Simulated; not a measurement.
# ZrGa2S2: what a guessed cell relaxes into, part 2 of 2

Aim: relax a trial structure of ZrGa2S2 and see where it ends.

DFT PBE, scalar-relativistic, plane waves, PAW. The steps go on from the part before.

## 4. Spin check on a coarse mesh

input.yaml reads:

```yaml
crystal:
  lattice:
    - [4.2727839271, 0.0, 0.0]
    - [-2.1363919636, 3.7003394258, 0.0]
    - [0.0, 0.0, 8.3133286558]
  atoms:
    - { symbol: Zr, position: [0.0, 0.0, 0.0], spin: 1.0 }
    - { symbol: Ga, position: [0.3333333333, 0.6666666667, 0.5] }
    - { symbol: Ga, position: [0.6666666667, 0.3333333333, 0.5] }
    - { symbol: S, position: [0.0, 0.0, 0.2888055348] }
    - { symbol: S, position: [0.0, 0.0, 0.7111944652] }
basis:
  ecutwfc: 420
kpoints:
  mp_grid: { grid: [6, 6, 2] }
hamiltonian:
  xc: pbe
scf:
  occupations: { method: gaussian, width: 0.1 }
  lower_state_search: "off"
output:
  forces: true
  stress: true
  eigenvalues: true
  populations: true
magnetization:
  spin_polarized: true
```

Launch:

```sh
> dft run input.yaml --threads 1 --pin off --max-ram 2560MiB --backend cpu --events-out ev --progress --plain --runs-dir out
```

Standard output (excerpt; [...] marks lines left out):

```text
[...]
SCF converged after 16 iterations
Magnetization: -0.0000 μB (25.0000 up, 25.0000 down)
Absolute magnetization: 0.0000 μB (∫|ρ↑−ρ↓|, with the PAW one-centre terms)
Spin contamination: 0.0000 ħ² per cell (⟨S²⟩ above its minimum at these occupations)
[...]
        0.000000      -0.241588       0.000000
        0.000000       0.000000       0.761783
  P = ⅓ Tr σ = 0.0929 GPa (0.929 kbar)
--- Band table (eV; the first three rows and the last of 28) ---
[...]
--- Löwdin populations: 5 sites ---
  site symbol       q [e]    m [muB]
     0     Zr     11.5073    -0.0000
     1     Ga     12.8497    -0.0000
     2     Ga     12.8497    -0.0000
     3      S      6.2865     0.0000
     4      S      6.2865     0.0000
  spilling = 0.004404 (of n_electrons = 50.000000)
```

Wall time 11 s (1 thread of Arm Neoverse V2, shared host); peak memory 0.44 GiB.

Site by site:

```
atom  Löwdin electrons
 Zr1             11.51
 Ga2             12.85
 Ga3             12.85
  S4              6.29
  S5              6.29
```

The Löwdin counts miss 0.22 of the 50 electrons, which the atomic orbitals do not span, so they are no charges.

The same cell is solved with trial moments on Zr. The largest site moment that stays is 0.00 μB and the cell's total 0.00 μB. The workflow keeps spin only above 0.25 μB on a site, so the next run goes without spin.

## 5. Final relaxation

The end of the coarse run is made exact in the group found at a tolerance of 0.06 Å and reduced to its primitive cell.

input.yaml reads:

```yaml
crystal:
  lattice:
    - [4.2727839271, 0.0, 0.0]
    - [-2.1363919636, 3.7003394258, 0.0]
    - [0.0, 0.0, 8.3133286558]
  atoms:
    - { symbol: Zr, position: [0.0, 0.0, 0.0] }
    - { symbol: Ga, position: [0.3333333333, 0.6666666667, 0.5] }
    - { symbol: Ga, position: [0.6666666667, 0.3333333333, 0.5] }
    - { symbol: S, position: [0.0, 0.0, 0.2888055348] }
    - { symbol: S, position: [0.0, 0.0, 0.7111944652] }
basis:
  ecutwfc: 420
kpoints:
  mp_grid: { grid: [12, 12, 6] }
hamiltonian:
  xc: pbe
scf:
  occupations: { method: gaussian, width: 0.1 }
output:
  forces: true
  stress: true
  eigenvalues: true
relax:
  adjacent_minimum: "off"
  f_tol: 0.01
  max_steps: 80
  cell: { stress_tol: 0.05 }
```

Launch:

```sh
> dft run input.yaml --threads 1 --pin off --max-ram 2560MiB --backend cpu --events-out ev --progress --plain --runs-dir out
```

Standard output:

```text
Warning: RAYON_NUM_THREADS=1 ignored (pool sized by the plan → 1); use --threads N
[... 10 set-up lines as earlier in the session ...]
Crystal: 5 atoms, lattice volume = 131.440 Å³
Basis set: ecut = 420 eV, 2589 PW (Γ), exchange–correlation on 60×60×120 points (8 copies of the dense FFT grid, shifted against one another)
Bands: 30, of which v1, the nominal top of the filled ones, is band 25 counted from 1 (24 counted from 0)
[... 1 set-up line as earlier in the session ...]
Space group: P6/mmm (ITA 191), of the structure as read, at distance tolerance 5.1e-5 Å
k-points: 76 of 864
[... 10 set-up lines as earlier in the session ...]
SCF iter   1: F=—  HF=-13553.720626 eV  |F-HF|=—  |Δ(HF+E_count)|=         —  Δρ=4.60e-3  dr2=6.13e-2  ethr=1.77e-3  ⟨swp⟩=5.5  Hψ=9702  notcnv=0
preconditioner: auto → LDOS  [metal: Δε(μ)=0.010 eV  Ē_g=10.999 eV  σ=0.100 eV  W_gap=0.06  n_scr=36 (ndim 8)  ℏωp=21.0 eV  f_vac=0.012  D(μ)=3.22/eV (n_scr^D=22)  β→1.0]
SCF iter   2: F=—  HF=-13553.709057 eV  |F-HF|=—  |Δ(HF+E_count)|=   1.16e-2  Δρ=1.97e-3  dr2=9.58e-3  ethr=1.23e-4  ⟨swp⟩=2.0  Hψ=4258  notcnv=0  defer=12
preconditioner: auto → Kerker (q_TF=auto, 2.322 Å⁻¹)  [metal: Δε(μ)=0.010 eV  Ē_g=10.986 eV  σ=0.100 eV  W_gap=0.06  n_scr=36 (ndim 8)  ℏωp=21.0 eV  f_vac=0.006  D(μ)=3.36/eV (n_scr^D=22)  β→0.5]
SCF iter   3: F=—  HF=-13553.708246 eV  |F-HF|=—  |Δ(HF+E_count)|=   8.11e-4  Δρ=7.13e-4  dr2=1.20e-3  ethr=1.92e-5  ⟨swp⟩=2.3  Hψ=3370  notcnv=0  defer=12
SCF iter   4: F=—  HF=-13553.708193 eV  |F-HF|=—  |Δ(HF+E_count)|=   5.26e-5  Δρ=3.58e-4  dr2=5.05e-4  ethr=2.40e-6  ⟨swp⟩=2.0  Hψ=3639  notcnv=0  defer=12
SCF iter   5: F=—  HF=-13553.708183 eV  |F-HF|=—  |Δ(HF+E_count)|=   1.02e-5  Δρ=1.92e-4  dr2=7.09e-5  ethr=1.01e-6  ⟨swp⟩=2.0  Hψ=3874  notcnv=0  defer=12
SCF iter   6: F=—  HF=-13553.708056 eV  |F-HF|=—  |Δ(HF+E_count)|=   1.27e-4  Δρ=6.99e-5  dr2=9.93e-6  ethr=1.42e-7  ⟨swp⟩=2.0  Hψ=3827  notcnv=0  defer=12
SCF iter   7: F=—  HF=-13553.708063 eV  |F-HF|=—  |Δ(HF+E_count)|=   6.29e-6  Δρ=1.64e-5  dr2=1.08e-6  ethr=1.99e-8  ⟨swp⟩=2.4  Hψ=3492  notcnv=0  defer=12
SCF iter   8: F=-13553.708063 eV  HF=-13553.708063 eV  |F-HF|=9.44e-9  |Δ(HF+E_count)|=   3.48e-7  Δρ=4.82e-6  dr2=6.94e-8  ethr=2.00e-10  ⟨swp⟩=3.7  Hψ=9240  notcnv=0
SCF 1 converged in 8 iterations: F = -13553.708063 eV  dr2 = 6.94e-8
relax step   1: F+E_penalty+E_count = -13553.70806289 eV  Δ(F+E_penalty+E_count) = +0.000e0 eV  max|allowed force component| = 1.675e-3 eV/Å  Δτ_max = 0.0000 Å  P = +0.197 GPa  Ω = 131.440 Å³  (8 SCF iters, dr2 threshold 1.00e-7 eV, accepted)
Crystal: 5 atoms, lattice volume = 132.181 Å³
[... 2 set-up lines as earlier in the session ...]
iter 1 solved again at ethr=2.54e-6 eV; its pass at ethr=3.10e-3 eV (dr2=1.27e-3 eV) is discarded
SCF iter   1: F=—  HF=-13553.708488 eV  |F-HF|=—  |Δ(HF+E_count)|=         —  Δρ=4.13e-4  dr2=1.29e-3  ethr=2.54e-6  ⟨swp⟩=2.3  Hψ=10388  notcnv=0
preconditioner: auto → Kerker (q_TF=auto, 2.320 Å⁻¹)  [metal: Δε(μ)=0.011 eV  Ē_g=11.014 eV  σ=0.100 eV  W_gap=0.06  n_scr=36 (ndim 8)  ℏωp=20.9 eV  f_vac=0.004  D(μ)=3.33/eV (n_scr^D=22)]
SCF iter   2: F=—  HF=-13553.708382 eV  |F-HF|=—  |Δ(HF+E_count)|=   1.06e-4  Δρ=1.67e-4  dr2=1.17e-4  ethr=2.54e-6  ⟨swp⟩=1.2  Hψ=2300  notcnv=0
SCF iter   3: F=—  HF=-13553.708367 eV  |F-HF|=—  |Δ(HF+E_count)|=   1.41e-5  Δρ=6.70e-5  dr2=2.30e-5  ethr=2.34e-7  ⟨swp⟩=1.6  Hψ=2373  notcnv=0
SCF iter   4: F=—  HF=-13553.708256 eV  |F-HF|=—  |Δ(HF+E_count)|=   1.11e-4  Δρ=3.20e-5  dr2=3.18e-6  ethr=4.59e-8  ⟨swp⟩=2.5  Hψ=3909  notcnv=0
SCF iter   5: F=—  HF=-13553.708256 eV  |F-HF|=—  |Δ(HF+E_count)|=   2.45e-7  Δρ=1.85e-5  dr2=1.01e-6  ethr=6.37e-9  ⟨swp⟩=2.0  Hψ=3437  notcnv=0
SCF iter   6: F=-13553.708256 eV  HF=-13553.708256 eV  |F-HF|=1.94e-8  |Δ(HF+E_count)|=   1.57e-7  Δρ=6.06e-6  dr2=5.61e-8  ethr=2.14e-10  ⟨swp⟩=3.0  Hψ=9951  notcnv=0
SCF 2 converged in 6 iterations: F = -13553.708256 eV  dr2 = 5.61e-8
relax step   2: F+E_penalty+E_count = -13553.70825608 eV  Δ(F+E_penalty+E_count) = -1.932e-4 eV  max|allowed force component| = 9.625e-3 eV/Å  Δτ_max = 0.0050 Å  P = -0.029 GPa  Ω = 132.181 Å³  energy of the carried Pulay correction = -9.849e-5 eV  (6 SCF iters, dr2 threshold 1.07e-7 eV, accepted)
Crystal: 5 atoms, lattice volume = 132.200 Å³
iter 1 solved again at ethr=2.34e-7 eV; its pass at ethr=3.10e-3 eV (dr2=1.17e-4 eV) is discarded
SCF iter   1: F=—  HF=-13553.708576 eV  |F-HF|=—  |Δ(HF+E_count)|=         —  Δρ=2.57e-4  dr2=1.33e-4  ethr=2.34e-7  ⟨swp⟩=2.4  Hψ=10808  notcnv=0
preconditioner: auto → Kerker (q_TF=auto, 2.320 Å⁻¹)  [metal: Δε(μ)=0.016 eV  Ē_g=10.999 eV  σ=0.100 eV  W_gap=0.09  n_scr=36 (ndim 8)  ℏωp=20.9 eV  f_vac=0.004  D(μ)=3.34/eV (n_scr^D=22)]
SCF iter   2: F=—  HF=-13553.708553 eV  |F-HF|=—  |Δ(HF+E_count)|=   2.30e-5  Δρ=1.24e-4  dr2=3.38e-5  ethr=2.34e-7  ⟨swp⟩=2.0  Hψ=2723  notcnv=0
SCF iter   3: F=—  HF=-13553.708418 eV  |F-HF|=—  |Δ(HF+E_count)|=   1.35e-4  Δρ=2.21e-5  dr2=1.15e-6  ethr=6.75e-8  ⟨swp⟩=2.0  Hψ=2803  notcnv=0
SCF iter   4: F=—  HF=-13553.708418 eV  |F-HF|=—  |Δ(HF+E_count)|=   2.13e-7  Δρ=9.53e-6  dr2=2.89e-7  ethr=2.30e-9  ⟨swp⟩=2.0  Hψ=3878  notcnv=0
SCF iter   5: F=-13553.708418 eV  HF=-13553.708418 eV  |F-HF|=3.43e-8  |Δ(HF+E_count)|=   2.00e-8  Δρ=4.41e-6  dr2=4.72e-8  ethr=1.09e-10  ⟨swp⟩=3.0  Hψ=9853  notcnv=0
SCF 3 converged in 5 iterations: F = -13553.708418 eV  dr2 = 4.72e-8
relax step   3: F+E_penalty+E_count = -13553.70841750 eV  Δ(F+E_penalty+E_count) = -1.614e-4 eV  max|allowed force component| = 5.912e-3 eV/Å  Δτ_max = 0.0046 Å  P = -0.013 GPa  Ω = 132.200 Å³  energy of the carried Pulay correction = -9.569e-5 eV  (5 SCF iters, dr2 threshold 5.46e-8 eV, accepted)
[... 1 set-up line as earlier in the session ...]
iter 1 solved again at ethr=2.11e-8 eV; its pass at ethr=3.10e-3 eV (dr2=1.06e-5 eV) is discarded
SCF iter   1: F=—  HF=-13553.708176 eV  |F-HF|=—  |Δ(HF+E_count)|=         —  Δρ=1.31e-4  dr2=4.99e-7  ethr=2.11e-8  ⟨swp⟩=3.7  Hψ=16520  notcnv=0
preconditioner: auto → Kerker (q_TF=auto, 2.320 Å⁻¹)  [metal: Δε(μ)=0.017 eV  Ē_g=10.999 eV  σ=0.100 eV  W_gap=0.09  n_scr=36 (ndim 8)  ℏωp=20.9 eV  f_vac=0.004  D(μ)=3.34/eV (n_scr^D=22)]
SCF iter   2: F=—  HF=-13553.708391 eV  |F-HF|=—  |Δ(HF+E_count)|=   2.15e-4  Δρ=6.64e-5  dr2=1.44e-7  ethr=9.98e-10  ⟨swp⟩=2.0  Hψ=3946  notcnv=0
SCF iter   3: F=—  HF=-13553.708506 eV  |F-HF|=—  |Δ(HF+E_count)|=   1.15e-4  Δρ=1.58e-6  dr2=1.08e-8  ethr=2.87e-10  ⟨swp⟩=2.0  Hψ=2789  notcnv=0
SCF iter   4: F=—  HF=-13553.708506 eV  |F-HF|=—  |Δ(HF+E_count)|=   7.68e-9  Δρ=8.99e-7  dr2=2.75e-9  ethr=2.16e-11  ⟨swp⟩=2.5  Hψ=3855  notcnv=0
SCF iter   5: F=—  HF=-13553.708506 eV  |F-HF|=—  |Δ(HF+E_count)|=  5.44e-10  Δρ=4.36e-7  dr2=4.92e-10  ethr=5.49e-12  ⟨swp⟩=2.0  Hψ=3879  notcnv=0
SCF iter   6: F=—  HF=-13553.708506 eV  |F-HF|=—  |Δ(HF+E_count)|=  1.44e-10  Δρ=2.51e-7  dr2=1.30e-10  ethr=1.00e-12  ⟨swp⟩=2.0  Hψ=3880  notcnv=0
SCF iter   7: F=-13553.708506 eV  HF=-13553.708506 eV  |F-HF|=1.09e-11  |Δ(HF+E_count)|=  5.64e-11  Δρ=1.02e-7  dr2=1.07e-11  ethr=1.00e-12  ⟨swp⟩=4.0  Hψ=8000  notcnv=0
SCF 4 converged in 7 iterations: F = -13553.708506 eV  dr2 = 1.07e-11
relax step   4: F+E_penalty+E_count = -13553.70850636 eV  Δ(F+E_penalty+E_count) = -8.885e-5 eV  max|allowed force component| = 5.970e-3 eV/Å  Δτ_max = 0.0000 Å  P = -0.014 GPa  Ω = 132.200 Å³  stress off target by 1.47e-2 GPa  SCF on the basis re-selected at this cell (its energy is not comparable with the rows above)  (7 SCF iters)
basis re-selected at this cell: Δ(F+E_penalty+E_count) = -8.885e-5 eV, ΔP = -0.000 GPa vs the last step (what re-selecting the basis moved, of the pressure what is left beyond the Pulay correction that the steps carried, after the strain that the cell walked since its last selection, with what the two solves' SCF thresholds leave and, on support functions, any second-order correction that the steps lacked; it is no measure of the basis error at this ecutwfc). This SCF's stress stands 1.47e-2 GPa from its target on what of the cell is left free (relax.cell.stress_tol is 5.00e-2 GPa) and its largest allowed force component is 5.97e-3 eV/Å (relax.f_tol is 1.00e-2 eV/Å): within both
SCF converged after 7 iterations
Free energy (F): -13553.708506 eV
Harris-Foulkes:  -13553.708506 eV  (|F-HF|=1.09e-11)
Internal energy: -13553.691802 eV  (E = F + TS)
E sigma→0 (E₀):  -13553.700154 eV
Entropy (-TS):   -0.016704 eV (-3.341 meV/atom)
Fermi energy:    6.350176 eV
--- Per-component energies (eV) ---
  E_band       = -366.923855
  E_kinetic    = 768.461685
  E_local      = -6631.673279  (includes V_loc(G=0)·N_el)
  E_nonlocal   = 979.672597
  E_hartree    = 2944.450228
  E_xc         = -491.557987
  E_vxc        = -477.479606  (∫ρ·V_xc dr)
  E_paw        = -8121.709622  (= ΣΔE_a)
  E_vpaw       = -894.805545  (= ΣTr[D̂ρ^β])
  E_aug_tail   = -0.000197  (compensation charges beyond the density's cutoff)
  E_ewald      = -3001.335226
  E_smearing   = -0.016704  (= −TS)
  E_closure    = -0.000000  (closes the sum)
  Σ components = -13553.708506   (vs F -13553.708506, Δ=0.00e0)
--- Forces (eV/Å), atoms counted from 1 ---
  atom   1  Zr     0.00000000    -0.00000000     0.00000000
  atom   2  Ga     0.00000000    -0.00000000     0.00000000
  atom   3  Ga    -0.00000000     0.00000000     0.00000000
  atom   4  S      0.00000000    -0.00000000    -0.00596956
  atom   5  S      0.00000000     0.00000000     0.00596956
  max |Σ_I F_I| component: 3.59e-17 eV/Å
--- Stress (GPa, compression-positive) ---
       -0.014661       0.000000       0.000000
        0.000000      -0.014661       0.000000
        0.000000       0.000000      -0.011405
  P = ⅓ Tr σ = -0.0136 GPa (-0.136 kbar)
--- Band table (eV; the first three rows and the last of 76) ---
  k-point 0: bands = ["-43.8105", "-21.8421", "-21.8421", "-21.7171", "-9.1328", "-9.0118", "-9.0118", "-8.9996", "-8.9996", "-8.8296", "-8.8296", "-8.7712", "-8.7712", "-8.7392", "-6.9533", "-5.9087", "-2.0416", "3.2448", "3.9448", "4.0562", "4.0562", "4.0590", "4.0590", "4.4877", "6.5033", "6.5033", "6.8870", "6.8870", "7.2225", "7.5281"]
  k-point 1: bands = ["-43.8105", "-21.8421", "-21.8421", "-21.7171", "-9.1328", "-9.0118", "-9.0118", "-8.9996", "-8.9996", "-8.8296", "-8.8296", "-8.7712", "-8.7712", "-8.7392", "-6.9080", "-5.9908", "-1.9393", "2.9523", "3.8584", "3.8584", "4.0630", "4.2922", "4.2922", "4.5419", "6.5195", "6.5195", "6.8666", "6.8666", "7.2771", "7.5287"]
  k-point 2: bands = ["-43.8105", "-21.8421", "-21.8421", "-21.7172", "-9.1327", "-9.0118", "-9.0118", "-8.9996", "-8.9996", "-8.8296", "-8.8296", "-8.7712", "-8.7712", "-8.7392", "-6.7877", "-6.1805", "-1.7262", "2.5083", "3.7286", "3.7286", "4.2148", "4.4985", "4.4985", "4.5663", "6.5590", "6.5590", "6.8187", "6.8187", "7.4351", "7.5299"]
  k-point 75: bands = ["-43.8089", "-21.8621", "-21.8621", "-21.7132", "-9.2733", "-9.0915", "-9.0915", "-9.0761", "-8.8942", "-8.8942", "-8.7392", "-8.7392", "-8.7306", "-8.5301", "-5.9701", "-5.9648", "-0.6669", "-0.6669", "2.1282", "2.8705", "2.9935", "2.9935", "4.3445", "4.3445", "6.6385", "6.6385", "7.6009", "8.3011", "8.3200", "8.3200"]
--- Relaxed structure (3 steps of the walk, 3 accepted, 1 SCFs on fresh bases) ---
  F+E_penalty+E_count = -13553.70850636 eV   max|allowed force component| = 5.970e-3 eV/Å   (the final SCF, on the basis selected at the relaxed cell)
  cell:  # Å, volume = 132.2004 Å³
    - [4.2839392811984345, 2.8943079430783148e-11, 0.0]
    - [-2.1419696406242825, 3.7100002457734207, 0.0]
    - [0.0, 0.0, 8.317934934708125]
  atoms:
    - { symbol: Zr, position: [1.4477537645581423e-34, -3.1228431603583323e-35, -2.0866773681160002e-20] }
    - { symbol: Ga, position: [0.3333333333333333, 0.6666666666666666, 0.49999999999999994] }
    - { symbol: Ga, position: [0.6666666666666667, 0.33333333333333326, 0.49999999999999994] }
    - { symbol: S, position: [1.6234762724310624e-34, 2.0818954400369382e-35, 0.2887604137393325] }
    - { symbol: S, position: [1.8792507600710066e-34, 3.816808306819978e-35, 0.7112395862606672] }
```

Wall time 60 s (1 thread of Arm Neoverse V2, shared host); peak memory 0.55 GiB.

The steps of the relaxation:

| step | E - E(step 1) (eV/cell) | largest force component (eV/Å) | pressure (GPa) | volume (Å³) |
| --- | --- | --- | --- | --- |
| 1 | 0.0000 | 0.0017 | 0.20 | 131.44 |
| 2 | -0.0002 | 0.0096 | -0.03 | 132.18 |
| 3 | -0.0004 | 0.0059 | -0.01 | 132.20 |
| 4 | -0.0004 | 0.0060 | -0.01 | 132.20 |

Step 1 is the start. Step 4 repeats the geometry before it on a plane-wave basis chosen anew for that cell, so its energy need not be comparable with the rows above.

|  | before | after | change |
| --- | --- | --- | --- |
| a (Å) | 4.273 | 4.284 | +0.3 % |
| b (Å) | 4.273 | 4.284 | +0.3 % |
| c (Å) | 8.313 | 8.318 | +0.1 % |
| volume (Å³/atom) | 26.29 | 26.44 | +0.6 % |
| shortest distance (Å) | 2.401 | 2.402 | 0.0 % |
| space group (0.01 Å) | P6/mmm | P6/mmm | same |

The run keeps the 24 symmetry operations of the start, so it could not have lowered the symmetry.

## 6. Summary of results

What follows sums up all 2 parts. Changes of volume or cell count from the first structure of part 1.

```
                              quantity                                                                       value
symmetry at the end (tolerance 0.05 Å)                                                space group P6/mmm (No. 191)
                     conventional cell  a = 4.284 Å, b = 4.284 Å, c = 8.318 Å, α = 90.00°, β = 90.00°, γ = 120.00°
                                volume                                                               26.44 Å³/atom
              energy over the elements                                                               +0.06 eV/atom
                       gap on the mesh                                                                none (metal)
```

What this shows: The space group P6/mmm (No. 191) is kept, and the volume per atom grows by 11.0 % from the first guess. The formation energy is positive, so the separate elements lie lower. No finished test with a distortion of lower symmetry is shown, so the end may be a saddle point. Other magnetic orders were not searched.
